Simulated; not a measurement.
# Mn3O4 (Hausmannite): the cost of one run

Method: DFT PBE+U (U_eff = 3.9 eV on Mn 3d), scalar-relativistic, plane waves, PAW.

## (1) The structure to begin with

Symmetry: I4_1/amd, No. 141, tetragonal system. The conventional cell has a = 5.765 Å, b = 5.765 Å, c = 9.442 Å, α = 90.00°, β = 90.00°, γ = 90.00°. Around Mn (site symmetry -4m2) lie 4 O at 2.04 Å. Mn (site symmetry 2/m) has 4 O at 1.93 Å as nearest neighbours. O (site symmetry m) is surrounded by 3 Mn at 1.93 to 2.04 Å.

Coordinates:

```xyz
14
Lattice="-2.8825 2.8825 4.7210 2.8825 -2.8825 4.7210 2.8825 2.8825 -4.7210" Properties=species:S:1:pos:R:3 pbc="T T T"
Mn    0.0000    0.0000    0.0000
Mn    0.0000    2.8825    2.3605
Mn    0.0000    1.4412    5.9013
Mn    1.4413    0.0000    3.5408
Mn    2.8825    1.4412    1.1803
Mn    1.4413    2.8825   -1.1803
O     0.0000    1.2810    3.6248
O     1.6015    0.0000    1.2643
O     2.8825    1.6015   -1.0962
O     4.1635    0.0000    1.2643
O     2.8825   -1.2810    3.4567
O     1.6015    2.8825    1.0962
O     2.8825    1.2810    3.4567
O     1.2810    0.0000    5.8172
```

Starting moments: Mn 4.00 μB.

## (2) First run, at the start cell

Contents of input.yaml:

```yaml
crystal:
  lattice:
    - [-2.8825, 2.8825, 4.721]
    - [2.8825, -2.8825, 4.721]
    - [2.8825, 2.8825, -4.721]
  atoms:
    - { symbol: Mn, position: [0.0, 0.0, 0.0], spin: 4.0 }
    - { symbol: Mn, position: [0.75, 0.25, 0.5], spin: 4.0 }
    - { symbol: Mn, position: [0.875, 0.625, 0.25], spin: 4.0 }
    - { symbol: Mn, position: [0.375, 0.625, 0.25], spin: 4.0 }
    - { symbol: Mn, position: [0.375, 0.625, 0.75], spin: 4.0 }
    - { symbol: Mn, position: [0.375, 0.125, 0.75], spin: 4.0 }
    - { symbol: O, position: [0.6061, 0.3839, 0.2222] }
    - { symbol: O, position: [0.1339, 0.4117, 0.2778] }
    - { symbol: O, position: [0.1617, 0.3839, 0.7778] }
    - { symbol: O, position: [0.1339, 0.8561, 0.7222] }
    - { symbol: O, position: [0.1439, 0.8661, 0.2778] }
    - { symbol: O, position: [0.6161, 0.3939, 0.7778] }
    - { symbol: O, position: [0.5883, 0.8661, 0.7222] }
    - { symbol: O, position: [0.6161, 0.8383, 0.2222] }
basis:
  ecutwfc: 420
  ecutrho_ratio: 4
kpoints:
  mp_grid: { grid: [4, 4, 4] }
hamiltonian:
  xc: pbe
  hubbard: { sites: [{ species: Mn, l: d, u_eff: 3.9 }] }
scf:
  occupations: { method: gaussian, width: 0.05 }
output:
  forces: true
  stress: true
  eigenvalues: true
  populations: true
  hubbard: { sites: [{ species: Mn, l: d }] }
magnetization:
  spin_polarized: true
```

Launch:

```
> dft run input.yaml --threads 8 --pin off --max-ram 22528MiB --backend cpu --events-out ev --progress --plain --runs-dir out
```

**Question.** How long does this run take on 8 threads of Arm Neoverse V1, shared host, and how much memory does it need?

About 10 s, with a peak of 1.2 GiB.
